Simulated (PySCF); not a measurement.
# C8H5F: runs on many settings

Aim: see how C8H5F (`C#C/C=C(\F)C#CC=C`) answers to the choice of functional, basis, grid and SCF options.

Programs: PySCF 2.14.0, with density-fitted response routines of our own. Each step states its level of theory. These are calculated values for one molecule, in the gas phase or a continuum, unless marked as measured. Atoms are numbered from 0 throughout.

### Step 1. The molecule as given

14 atoms, charge 0, multiplicity 1; geometry from: GFN2-xTB.

Bonds of the start (Å): C0–C1 1.20, C1–C2 1.40, C2–C3 1.35, C3–F4 1.35, C3–C5 1.40, C5–C6 1.21, C6–C7 1.40, C7–C8 1.33, C0–H9 1.05, C2–H10 1.08, C7–H11 1.08, C8–H12 1.08, C8–H13 1.08.

### Step 2. Ultraviolet spectrum: CAM-B3LYP/IGLO-II

The job: settings as JSON, then the geometry in Å.

```
{"job": {"kind": "uv", "xc": "CAM-B3LYP", "basis": "IGLO-II", "nstates": 3, "ntriplets": 5, "tda": false}, "charge": 0, "multiplicity": 1}
C     -4.062204    -0.996061    -1.881974
C     -3.065918    -0.637680    -1.312335
C     -1.896441    -0.228987    -0.656517
C     -0.663149    -0.620147    -1.026190
F     -0.496913    -1.446490    -2.085532
C      0.520488    -0.230737    -0.384187
C      1.571650     0.072575     0.133734
C      2.775940     0.444786     0.749173
C      2.841470     1.267176     1.793763
H     -4.933755    -1.303774    -2.377275
H     -1.999688     0.433921     0.190226
H      3.669608     0.013777     0.314643
H      3.783282     1.536297     2.239162
H      1.954951     1.694871     2.231362
```

Method: TDDFT CAM-B3LYP/IGLO-II, vertical, gas phase, core orbitals frozen in the response.

Started as:

```sh
$ OMP_NUM_THREADS=1 python probes_run.py task.json out
```

This one command runs all jobs of the session in turn.

Log:

```text
coarse grid: 12880 points
cycle   1  E = -407.3538892106  dE =  1.698e+00  |g| = 6.283e-01  |ddm| = 3.420e+00
cycle   2  E = -407.3384648073  dE =  1.542e-02  |g| = 7.519e-01  |ddm| = 8.120e-01
cycle   3  E = -407.4321057327  dE = -9.364e-02  |g| = 1.098e-01  |ddm| = 4.394e-01
cycle   4  E = -407.4337146936  dE = -1.609e-03  |g| = 7.051e-02  |ddm| = 9.891e-02
cycle   5  E = -407.4348404999  dE = -1.126e-03  |g| = 1.813e-02  |ddm| = 4.479e-02
cycle   6  E = -407.4349145231  dE = -7.402e-05  |g| = 4.433e-03  |ddm| = 1.368e-02
cycle   7  E = -407.4349198672  dE = -5.344e-06  |g| = 1.221e-03  |ddm| = 4.373e-03
final grid: 128128 points
cycle   8  E = -407.4348373291  dE = -3.594e-05  |g| = 4.693e-03  |ddm| = 1.456e-02
cycle   9  E = -407.4348364482  dE =  8.809e-07  |g| = 5.467e-03  |ddm| = 5.691e-03
cycle  10  E = -407.4348409583  dE = -4.510e-06  |g| = 6.114e-04  |ddm| = 3.322e-03
cycle  11  E = -407.4348410176  dE = -5.928e-08  |g| = 2.103e-04  |ddm| = 4.828e-04
cycle  12  E = -407.4348410246  dE = -7.035e-09  |g| = 1.319e-04  |ddm| = 1.778e-04
cycle  13  E = -407.4348410286  dE = -3.997e-09  |g| = 1.977e-05  |ddm| = 7.947e-05
cycle  14  E = -407.4348410287  dE = -1.369e-10  |g| = 8.165e-06  |ddm| = 2.180e-05
converged SCF energy = -407.4348410287

Static polarisability (au): isotropic 107.730, principal 39.204 68.439 215.547

Singlet excitations
state   eV       nm        f      main configurations
  1   4.3293    286.4   0.86304   H->L 0.93
  2   4.9942    248.3   0.00002   H-3->L 0.58, H-2->L 0.33
  3   5.1881    239.0   0.00002   H-2->L 0.49, H-3->L 0.34, H-2->L+1 0.11

Triplet excitations (Tamm-Dancoff, eV): 2.4521 3.7301 4.7155 4.9083 5.2026
```

Wall time 64 s (1 thread of Arm Neoverse N1, shared host); peak memory 1 GiB.

The orbitals next to the gap, with their largest atomic shares:

```
orbital     eV                      atoms
 HOMO−3  -9.94           C5 44 %, C6 37 %
 HOMO−2  -9.58           C0 46 %, C1 40 %
 HOMO−1  -9.55  C8 20 %, C7 17 %, C5 17 %
   HOMO  -7.68  C2 20 %, C0 18 %, C6 15 %
   LUMO  -1.13  C8 20 %, C2 17 %, C6 14 %
 LUMO+1   1.09  C7 25 %, C8 23 %, C3 17 %
 LUMO+2   1.28  C6 27 %, C5 22 %, C3 11 %
```

With each of the 3 states as a Gaussian band of 0.4 eV half-width at 1/e, the curve within the window shown has maxima at 286 nm (ε 35,000) L/(mol cm). Beyond the last state computed it falls off for lack of states. The curve at chosen wavelengths:

| nm | ε (L/mol/cm) |
| --- | --- |
| 226 | 9 |
| 230 | 31 |
| 234 | 98 |
| 239 | 344 |
| 243 | 822 |
| 247 | 1753 |
| 251 | 3365 |
| 256 | 6642 |
| 260 | 10370 |
| 264 | 14950 |
| 268 | 20027 |
| 273 | 26270 |
| 277 | 30471 |
| 281 | 33427 |
| 285 | 34836 |
| 290 | 34343 |
| 294 | 32358 |
| 298 | 29320 |
| 302 | 25631 |
| 307 | 20688 |
| 311 | 16853 |
| 315 | 13360 |
| 319 | 10328 |
| 324 | 7251 |
| 328 | 5337 |
| 332 | 3855 |

Further results of this job:

```
           property  computed
  dipole moment (D)      2.36
polarisability (Å³)     15.96
 HOMO–LUMO gap (eV)      6.56
      −ε(HOMO) (eV)      7.68
```

### Step 3. Spin-spin couplings: CAM-B3LYP/def2-SVP

Settings changed since step 2:

```diff
@@ -1,2 +1,2 @@
-{"job": {"kind": "uv", "xc": "CAM-B3LYP", "basis": "IGLO-II", "nstates": 3, "ntriplets": 5, "tda": false}, "charge": 0, "multiplicity": 1}
+{"job": {"kind": "j", "xc": "CAM-B3LYP", "basis": "def2-SVP"}, "charge": 0, "multiplicity": 1}
 C     -4.062204    -0.996061    -1.881974
```

With the program's defaults for keys left out, this is: CAM-B3LYP/def2-SVP indirect spin-spin coupling, non-relativistic, gas phase.

Log:

```text
coarse grid: 12880 points
cycle   1  E = -406.8514056272  dE =  1.645e+00  |g| = 5.979e-01  |ddm| = 4.648e+00
cycle   2  E = -406.8384862477  dE =  1.292e-02  |g| = 7.040e-01  |ddm| = 1.356e+00
cycle   3  E = -406.9287123253  dE = -9.023e-02  |g| = 1.015e-01  |ddm| = 6.930e-01
cycle   4  E = -406.9302445885  dE = -1.532e-03  |g| = 6.560e-02  |ddm| = 1.361e-01
cycle   5  E = -406.9312944550  dE = -1.050e-03  |g| = 1.550e-02  |ddm| = 6.676e-02
cycle   6  E = -406.9313535685  dE = -5.911e-05  |g| = 3.729e-03  |ddm| = 2.234e-02
cycle   7  E = -406.9313578630  dE = -4.294e-06  |g| = 1.000e-03  |ddm| = 5.705e-03
final grid: 128128 points
cycle   8  E = -407.0122477440  dE = -3.000e-05  |g| = 3.843e-03  |ddm| = 2.939e-02
cycle   9  E = -407.0122472388  dE =  5.052e-07  |g| = 4.509e-03  |ddm| = 8.539e-03
cycle  10  E = -407.0122507434  dE = -3.505e-06  |g| = 3.765e-04  |ddm| = 4.800e-03
cycle  11  E = -407.0122507725  dE = -2.907e-08  |g| = 1.341e-04  |ddm| = 5.931e-04
cycle  12  E = -407.0122507758  dE = -3.285e-09  |g| = 8.547e-05  |ddm| = 1.962e-04
cycle  13  E = -407.0122507776  dE = -1.781e-09  |g| = 1.470e-05  |ddm| = 8.384e-05
cycle  14  E = -407.0122507777  dE = -8.129e-11  |g| = 5.439e-06  |ddm| = 2.292e-05
converged SCF energy = -407.0122507777

Indirect spin-spin couplings (Hz)
  i      j    bonds     total        FC       PSO       DSO        SD
  0 C    4 F    4     30.899    20.456     1.422    -0.106     9.127
  0 C    9 H    1    341.710   343.576    -2.375     0.510         -
  0 C   10 H    3     11.483    11.211     0.747    -0.475         -
  0 C   11 H    7      1.276     1.331     0.076    -0.131         -
  0 C   12 H    8     -1.786    -1.752     0.084    -0.118         -
  0 C   13 H    8     -1.720    -1.709     0.060    -0.071         -
  1 C    4 F    3    -20.118   -14.431    -1.598     0.110    -4.199
  1 C    9 H    2     41.322    37.490     5.019    -1.187         -
  1 C   10 H    2    -12.358   -11.909    -0.218    -0.231         -
  1 C   11 H    6     -1.108    -1.072     0.099    -0.134         -
  1 C   12 H    7      2.132     2.168     0.080    -0.116         -
  1 C   13 H    7      2.041     2.048     0.023    -0.029         -
  2 C    4 F    2     88.751    92.207   -20.068    -0.172    16.784
  2 C    9 H    3      9.531     9.833     0.183    -0.484         -
  2 C   10 H    1    230.451   229.226     0.259     0.966         -
  2 C   11 H    5      3.645     3.707     0.125    -0.187         -
  2 C   12 H    6     -3.309    -3.243     0.071    -0.137         -
  2 C   13 H    6     -3.307    -3.283    -0.064     0.040         -
  3 C    4 F    1   -424.951  -413.704    -5.641     0.989    -6.596
  3 C    9 H    4     -8.556    -7.950    -0.322    -0.284         -
  3 C   10 H    2     -3.172    -1.860    -1.114    -0.199         -
  3 C   11 H    4     -3.645    -3.572     0.095    -0.168         -
  3 C   12 H    5      3.584     3.655     0.107    -0.177         -
  3 C   13 H    5      3.698     3.723    -0.006    -0.019         -
  4 F    5 C    2     84.576    83.101    -3.725    -0.014     5.214
  4 F    6 C    3     -0.349     8.810    -1.160    -0.239    -7.760
  4 F    7 C    4      6.591     3.391    -0.005    -0.141     3.347
  4 F    8 C    5     -6.105    -1.210     0.467    -0.161    -5.201
  4 F    9 H    5     -7.564    -7.204     0.344    -0.666    -0.038
  4 F   10 H    3     17.096    21.997    -3.386    -2.230     0.715
  4 F   11 H    5      9.032     8.766     0.254    -0.350     0.362
  4 F   12 H    6      3.249     3.471     0.470    -0.653    -0.040
  4 F   13 H    6      2.621     2.614     0.391    -0.531     0.147
  5 C    9 H    5      3.876     3.930     0.164    -0.218         -
  5 C   10 H    3      8.505     8.389    -0.035     0.151         -
  5 C   11 H    3     11.247    10.937     0.693    -0.383         -
  5 C   12 H    4     -3.859    -3.620     0.111    -0.350         -
  5 C   13 H    4     -5.059    -4.780    -0.215    -0.064         -
  6 C    9 H    6     -3.331    -3.198     0.045    -0.177         -
  6 C   10 H    4     -4.471    -4.354    -0.047    -0.070         -
  6 C   11 H    2     -7.034    -6.517    -0.289    -0.228         -
  6 C   12 H    3     19.455    19.582     0.353    -0.480         -
  6 C   13 H    3     14.607    14.462     0.087     0.058         -
  7 C    9 H    7      1.843     1.896     0.066    -0.119         -
  7 C   10 H    5      2.757     2.812     0.011    -0.066         -
  7 C   11 H    1    222.779   221.745     0.208     0.826         -
  7 C   12 H    2     -6.334    -4.546    -1.253    -0.535         -
  7 C   13 H    2     -8.968    -7.156    -1.283    -0.528         -
  8 C    9 H    8     -2.095    -2.057     0.062    -0.100         -
  8 C   10 H    6     -3.024    -2.993    -0.046     0.014         -
  8 C   11 H    2    -11.010    -9.278    -1.147    -0.586         -
  8 C   12 H    1    224.644   224.200    -0.104     0.548         -
  8 C   13 H    1    220.163   219.705    -0.121     0.579         -
  9 H   10 H    4     -4.239    -3.714     1.087    -1.612         -
  9 H   11 H    8     -0.637    -0.455     0.287    -0.469         -
  9 H   12 H    9      0.462     0.621     0.271    -0.431         -
  9 H   13 H    9      0.479     0.604     0.177    -0.302         -
 10 H   11 H    6     -0.755    -0.502     0.445    -0.698         -
 10 H   12 H    7      0.828     0.974     0.250    -0.396         -
 10 H   13 H    7      1.115     0.926    -0.479     0.668         -
 11 H   12 H    3      9.632    10.103     0.344    -0.815         -
 11 H   13 H    3     11.877    13.392     1.850    -3.366         -
 12 H   13 H    2     -3.364    -2.479     2.751    -3.635         -
```

It took 42 s on 1 thread of Arm Neoverse N1, shared host; peak memory 0.88 GiB.

The run ended normally, but its values are not to be used for the molecule: the state lies near a triplet instability (lowest triplet Hessian root 0.034 Eh), which can inflate the couplings, so they are set aside.

### Step 4. Indirect couplings: X3LYP/def2-SVPD

Settings changed since step 3:

```diff
@@ -1,2 +1,2 @@
-{"job": {"kind": "j", "xc": "CAM-B3LYP", "basis": "def2-SVP"}, "charge": 0, "multiplicity": 1}
+{"job": {"kind": "j", "xc": "X3LYP", "basis": "def2-SVPD"}, "charge": 0, "multiplicity": 1}
 C     -4.062204    -0.996061    -1.881974
```

Method: X3LYP/def2-SVPD indirect spin-spin coupling, non-relativistic, gas phase.

Log:

```text
coarse grid: 12880 points
cycle   1  E = -406.9143645824  dE =  1.408e+00  |g| = 5.790e-01  |ddm| = 2.083e+01
cycle   2  E = -406.8439027790  dE =  7.046e-02  |g| = 8.216e-01  |ddm| = 5.621e+00
cycle   3  E = -406.9806035628  dE = -1.367e-01  |g| = 1.893e-01  |ddm| = 1.785e+00
cycle   4  E = -406.9887962541  dE = -8.193e-03  |g| = 8.814e-02  |ddm| = 5.492e-01
cycle   5  E = -406.9906108648  dE = -1.815e-03  |g| = 2.742e-02  |ddm| = 1.551e-01
cycle   6  E = -406.9908007373  dE = -1.899e-04  |g| = 8.178e-03  |ddm| = 9.167e-02
cycle   7  E = -406.9908180007  dE = -1.726e-05  |g| = 2.604e-03  |ddm| = 2.319e-02
cycle   8  E = -406.9908196543  dE = -1.654e-06  |g| = 5.825e-04  |ddm| = 7.220e-03
final grid: 128128 points
cycle   9  E = -407.0688057997  dE = -3.642e-05  |g| = 5.639e-03  |ddm| = 4.019e-01
cycle  10  E = -407.0687993697  dE =  6.430e-06  |g| = 8.325e-03  |ddm| = 2.355e-02
cycle  11  E = -407.0688124391  dE = -1.307e-05  |g| = 1.275e-03  |ddm| = 1.231e-02
cycle  12  E = -407.0688127983  dE = -3.592e-07  |g| = 3.997e-04  |ddm| = 3.451e-03
cycle  13  E = -407.0688128335  dE = -3.523e-08  |g| = 1.223e-04  |ddm| = 9.475e-04
cycle  14  E = -407.0688128368  dE = -3.266e-09  |g| = 3.871e-05  |ddm| = 3.503e-04
cycle  15  E = -407.0688128371  dE = -3.215e-10  |g| = 1.588e-05  |ddm| = 1.014e-04
converged SCF energy = -407.0688128371

Indirect spin-spin couplings (Hz)
  i      j    bonds     total        FC       PSO       DSO        SD
  0 C    4 F    4     20.877    13.552     1.290    -0.105     6.140
  0 C    9 H    1    335.378   336.826    -1.938     0.490         -
  0 C   10 H    3     10.195     9.910     0.759    -0.474         -
  0 C   11 H    7      0.758     0.805     0.084    -0.131         -
  0 C   12 H    8     -1.273    -1.247     0.093    -0.118         -
  0 C   13 H    8     -1.206    -1.204     0.069    -0.070         -
  1 C    4 F    3    -11.207    -7.149    -1.799     0.109    -2.368
  1 C    9 H    2     47.960    44.340     4.810    -1.189         -
  1 C   10 H    2    -10.385    -9.879    -0.271    -0.234         -
  1 C   11 H    6     -0.367    -0.338     0.105    -0.134         -
  1 C   12 H    7      1.463     1.494     0.084    -0.116         -
  1 C   13 H    7      1.363     1.368     0.024    -0.030         -
  2 C    4 F    2     75.751    83.435   -18.432    -0.174    10.922
  2 C    9 H    3      7.468     7.706     0.247    -0.485         -
  2 C   10 H    1    223.321   221.980     0.379     0.962         -
  2 C   11 H    5      2.517     2.567     0.137    -0.187         -
  2 C   12 H    6     -2.304    -2.246     0.079    -0.137         -
  2 C   13 H    6     -2.280    -2.262    -0.058     0.040         -
  3 C    4 F    1   -402.070  -394.083    -7.455     0.978    -1.511
  3 C    9 H    4     -6.833    -6.257    -0.291    -0.284         -
  3 C   10 H    2     -0.792     0.465    -1.060    -0.197         -
  3 C   11 H    4     -2.356    -2.302     0.114    -0.168         -
  3 C   12 H    5      2.313     2.372     0.119    -0.177         -
  3 C   13 H    5      2.435     2.454    -0.000    -0.019         -
  4 F    5 C    2     76.746    78.682    -4.606    -0.018     2.689
  4 F    6 C    3     12.554    18.717    -1.125    -0.239    -4.799
  4 F    7 C    4     -0.608    -2.002    -0.056    -0.141     1.592
  4 F    8 C    5      2.454     4.868     0.482    -0.161    -2.735
  4 F    9 H    5     -5.293    -4.996     0.296    -0.666     0.072
  4 F   10 H    3     19.833    24.717    -3.366    -2.234     0.716
  4 F   11 H    5     11.896    11.797     0.243    -0.351     0.206
  4 F   12 H    6      1.984     2.186     0.461    -0.654    -0.008
  4 F   13 H    6      1.236     1.235     0.386    -0.532     0.147
  5 C    9 H    5      2.644     2.692     0.170    -0.218         -
  5 C   10 H    3      7.102     7.043    -0.090     0.149         -
  5 C   11 H    3      9.648     9.341     0.690    -0.382         -
  5 C   12 H    4     -2.286    -2.086     0.149    -0.349         -
  5 C   13 H    4     -3.509    -3.279    -0.167    -0.063         -
  6 C    9 H    6     -2.276    -2.156     0.057    -0.177         -
  6 C   10 H    4     -2.691    -2.601    -0.021    -0.069         -
  6 C   11 H    2     -5.779    -5.197    -0.351    -0.231         -
  6 C   12 H    3     19.363    19.498     0.346    -0.481         -
  6 C   13 H    3     13.588    13.489     0.043     0.056         -
  7 C    9 H    7      1.205     1.249     0.076    -0.119         -
  7 C   10 H    5      1.680     1.728     0.018    -0.066         -
  7 C   11 H    1    210.936   209.784     0.330     0.822         -
  7 C   12 H    2     -5.606    -3.881    -1.188    -0.537         -
  7 C   13 H    2     -8.933    -7.196    -1.208    -0.530         -
  8 C    9 H    8     -1.524    -1.494     0.070    -0.100         -
  8 C   10 H    6     -2.062    -2.036    -0.040     0.014         -
  8 C   11 H    2     -9.757    -8.055    -1.114    -0.587         -
  8 C   12 H    1    211.611   210.971     0.100     0.539         -
  8 C   13 H    1    212.761   212.139     0.049     0.573         -
  9 H   10 H    4     -3.750    -3.338     1.201    -1.613         -
  9 H   11 H    8     -0.421    -0.279     0.326    -0.469         -
  9 H   12 H    9      0.331     0.459     0.304    -0.431         -
  9 H   13 H    9      0.349     0.441     0.211    -0.302         -
 10 H   11 H    6     -0.419    -0.213     0.492    -0.699         -
 10 H   12 H    7      0.579     0.700     0.276    -0.396         -
 10 H   13 H    7      0.814     0.638    -0.492     0.668         -
 11 H   12 H    3      9.749    10.153     0.411    -0.815         -
 11 H   13 H    3     13.482    14.895     1.955    -3.368         -
 12 H   13 H    2     -3.702    -2.880     2.825    -3.646         -
```

Wall time 56 s (1 thread of Arm Neoverse N1, shared host); peak memory 1.1 GiB.

A normal end doesn't make this result sound: the state lies near a triplet instability (lowest triplet Hessian root 0.048 Eh), which can inflate the couplings, so they are set aside.

[end of part 1 of 2]
